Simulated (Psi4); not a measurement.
# C2H4I2 (1,2-diiodoethane): DSD-PBEP86/def2-SVP (core potential, density fitting for correlation)

What is the energy change on altering one bond length of C2H4I2 (1,2-diiodoethane) at DSD-PBEP86/def2-SVP (core potential, density fitting for correlation)? 

The results are computed with Psi4 1.11.

2 further runs of the same task are left out: 2 set aside as unsound or not needed. Runs told in other sessions of the task aren't counted.

**1. The system as given**

C2H4I2 has 8 atoms, charge 0, and is taken as a singlet. SMILES: `ICCI`. The shape is that of a PBE0-D4/def2-TZVP optimisation. This is one conformer, not always the lowest.

Bond lengths: I1–C2 2.154 Å, C2–C3 1.495 Å, C3–I4 2.154 Å, C2–H5 1.087 Å, C2–H6 1.087 Å, C3–H7 1.087 Å, C3–H8 1.087 Å. Some angles: I1–C2–C3 109.3°, C2–C3–I4 109.3°, I1–C2–H5 105.6°, I1–C2–H6 105.6°, C3–C2–H5 112.9°, C3–C2–H6 112.9°, C2–C3–H7 112.9°, C2–C3–H8 112.9°, I4–C3–H7 105.6°, I4–C3–H8 105.6°.

**2. A single-point energy at DSD-PBEP86/def2-SVP (core potential, density fitting for correlation)**

File c2h4i2.dat:

```
memory 2200 mb

molecule molecule1 {
  0 1
  I
  C 1 r2
  C 2 r3 1 a3
  I 3 r4 2 a4 1 d4
  H 2 r5 3 a5 4 d5
  H 2 r6 5 a6 3 d6
  H 3 r7 2 a7 6 d7
  H 3 r8 7 a8 2 d8

  r2 = 2.154444
  r3 = 1.495477
  a3 = 109.27184
  r4 = 2.154435
  a4 = 109.27206
  d4 = -179.98244
  r5 = 1.086705
  a5 = 112.85972
  d5 = 62.81638
  r6 = 1.086697
  a6 = 110.08072
  d6 = 127.08439
  r7 = 1.086698
  a7 = 112.85912
  d7 = 54.41808
  r8 = 1.086708
  a8 = 110.08089
  d8 = -127.08372
  symmetry c1
}

set basis def2-SVP
set puream true
set e_convergence 1e-09
set d_convergence 1e-08
set scf_type pk
set dft_radial_points 99
set dft_spherical_points 590
set num_frozen_docc 10

result, w = energy('dsd-pbep86', return_wfn=True)
print_variables()
```

Launch:

```sh
$ psi4 c2h4i2.dat c2h4i2.out -n 1
```

c2h4i2.out:

```text
[...]
    !!!  WARNING: ECP capability is in beta. Please check occupations closely.  !!!
[...]
  Running in c1 symmetry.
[...]
  Nuclear repulsion =  260.779776294024543
[...]
  Multiplicity = 1
[...]
  Nalpha       = 33
  Nbeta        = 33
[...]
    Number of basis functions: 100
[...]
   @RKS iter   1:  -672.30663262569681   -6.36801e+00   5.81144e-03 ADIIS/DIIS
[...]
   @RKS iter  11:  -672.52355966123071   -1.25056e-12   2.46923e-09 DIIS
[...]
    Orbital Energies [Eh]
    ---------------------
    Doubly Occupied:
       1A    -10.938333     2A    -10.937880     3A     -7.428472
       4A     -7.428471     5A     -5.344987     6A     -5.344986
       7A     -5.331870     8A     -5.331870     9A     -5.331541
      10A     -5.331540    11A     -2.164251    12A     -2.164239
      13A     -2.159267    14A     -2.159266    15A     -2.158942
      16A     -2.158933    17A     -2.146440    18A     -2.146439
      19A     -2.146435    20A     -2.146434    21A     -1.002066
      22A     -0.871552    23A     -0.794619    24A     -0.757227
      25A     -0.624539    26A     -0.550444    27A     -0.512307
      28A     -0.498370    29A     -0.400664    30A     -0.342113
      31A     -0.340959    32A     -0.337600    33A     -0.335573
[...]
  @RKS Final Energy:  -672.52355966123071
   => Energetics <=
    Nuclear Repulsion Energy =            260.7797762940245434
    One-Electron Energy =               -1659.7658713240371071
    Two-Electron Energy =                 742.8432043770994824
    DFT Exchange-Correlation Energy =     -16.3806690083175646
    Empirical Dispersion Energy =           0.0000000000000000
    VV10 Nonlocal Energy =                  0.0000000000000000
    Total Energy =                       -672.5235596612307063
[...]
 Multipole Moments:
 ------------------------------------------------------------------------------------
     Multipole            Electronic (a.u.)      Nuclear  (a.u.)        Total (a.u.)
 ------------------------------------------------------------------------------------
 L = 1.  Multiply by 2.5417464519 to convert [e a0] to [Debye]
 Dipole X            :         -0.0057810            0.0059542            0.0001732
 Dipole Y            :         -0.0000854            0.0000866            0.0000012
 Dipole Z            :         -0.0000474            0.0000585            0.0000112
 Magnitude           :                                                    0.0001735
[...]
```

Run time: 19 s. Hardware: 1 thread of Intel Xeon Platinum 8488C (Sapphire Rapids), shared host; peak memory 0.96 GiB.

**3. The distorted shape**

File calc.dat:

```
memory 2.2 GB

molecule {
  0 1
  I     -1.043758     2.603635    -1.821520
  C      0.637092     1.442915    -1.136610
  C     -0.245030    -0.554990     0.437100
  I      1.435860    -1.715340     1.122510
  H      1.131642     1.085165    -2.035700
  H      1.280722     2.142385    -0.609930
  H     -0.739830    -0.197230     1.336040
  H     -0.888440    -1.254620    -0.089660
  symmetry c1
}

set {
  basis                def2-SVP
  puream               true
  e_convergence        1e-09
  d_convergence        1e-08
  scf_type             pk
  dft_radial_points    99
  dft_spherical_points 590
  num_frozen_docc      10
}

energy_value, wavefunction = energy('dsd-pbep86', return_wfn=True)
print_variables()
```

Launch:

```sh
$ psi4 -n 1 calc.dat calc.out
```

calc.out:

```text
[...]
    !!!  WARNING: ECP capability is in beta. Please check occupations closely.  !!!
[...]
  Running in c1 symmetry.
[...]
  Nuclear repulsion =  227.077701874129303
[...]
  Multiplicity = 1
[...]
  Nalpha       = 33
  Nbeta        = 33
[...]
    Number of basis functions: 100
[...]
   @RKS iter   1:  -672.15704601760422   -7.03663e+00   5.32313e-03 ADIIS/DIIS
[...]
   @RKS iter  12:  -672.34498118985630   -5.34328e-12   7.25603e-09 DIIS
[...]
    Orbital Energies [Eh]
    ---------------------
    Doubly Occupied:
       1A    -10.971558     2A    -10.971556     3A     -7.430666
       4A     -7.430665     5A     -5.347120     6A     -5.347119
       7A     -5.334379     8A     -5.334378     9A     -5.333398
      10A     -5.333396    11A     -2.166328    12A     -2.166326
      13A     -2.161663    14A     -2.161661    15A     -2.160727
      16A     -2.160725    17A     -2.148569    18A     -2.148568
      19A     -2.148551    20A     -2.148549    21A     -0.906928
      22A     -0.895642    23A     -0.769967    24A     -0.764894
      25A     -0.566701    26A     -0.557460    27A     -0.451561
      28A     -0.450199    29A     -0.391397    30A     -0.352177
      31A     -0.337873    32A     -0.336676    33A     -0.287610
[...]
  @RKS Final Energy:  -672.34498118985630
   => Energetics <=
    Nuclear Repulsion Energy =            227.0777018741293034
    One-Electron Energy =               -1592.4397422830004416
    Two-Electron Energy =                 709.3277932939427046
    DFT Exchange-Correlation Energy =     -16.3107340749278933
    Empirical Dispersion Energy =           0.0000000000000000
    VV10 Nonlocal Energy =                  0.0000000000000000
    Total Energy =                       -672.3449811898562984
[...]
 Multipole Moments:
 ------------------------------------------------------------------------------------
     Multipole            Electronic (a.u.)      Nuclear  (a.u.)        Total (a.u.)
 ------------------------------------------------------------------------------------
 L = 1.  Multiply by 2.5417464519 to convert [e a0] to [Debye]
 Dipole X            :          0.0003986           -0.0003999           -0.0000014
 Dipole Y            :          0.0034104           -0.0035153           -0.0001049
 Dipole Z            :          0.0046949           -0.0047898           -0.0000949
 Magnitude           :                                                    0.0001415
[...]
```

Run time: 19 s. Hardware: 1 thread of Intel Xeon Platinum 8488C (Sapphire Rapids), shared host; peak memory 0.89 GiB.

**4. Outcome**

Level: DSD-PBEP86/def2-SVP (core potential, density fitting for correlation), 10 core orbitals frozen.

| quantity | value |
| --- | --- |
| first shape: total energy | -672.80141 Eh |
| first shape: HOMO energy (SCF part's orbitals) | -9.13 eV |
| first shape: LUMO energy (SCF part's orbitals) | 0.78 eV |
| first shape: HOMO–LUMO gap (SCF part's orbitals) | 9.91 eV |
| distorted shape: total energy | -672.64255 Eh |
| distorted shape: HOMO energy (SCF part's orbitals) | -7.83 eV |
| distorted shape: LUMO energy (SCF part's orbitals) | -1.37 eV |
| distorted shape: HOMO–LUMO gap (SCF part's orbitals) | 6.46 eV |
| energy change with the C2–C3 bond stretched from 1.495 to 2.692 Å | 4.323 eV |

**Reading.** With the C2–C3 bond stretched from 1.495 to 2.692 Å the energy rises by 4.32 eV (417 kJ/mol). The first shape isn't relaxed at this level, so the change isn't measured from a minimum. A restricted reference can't describe the breaking bond well at this length.
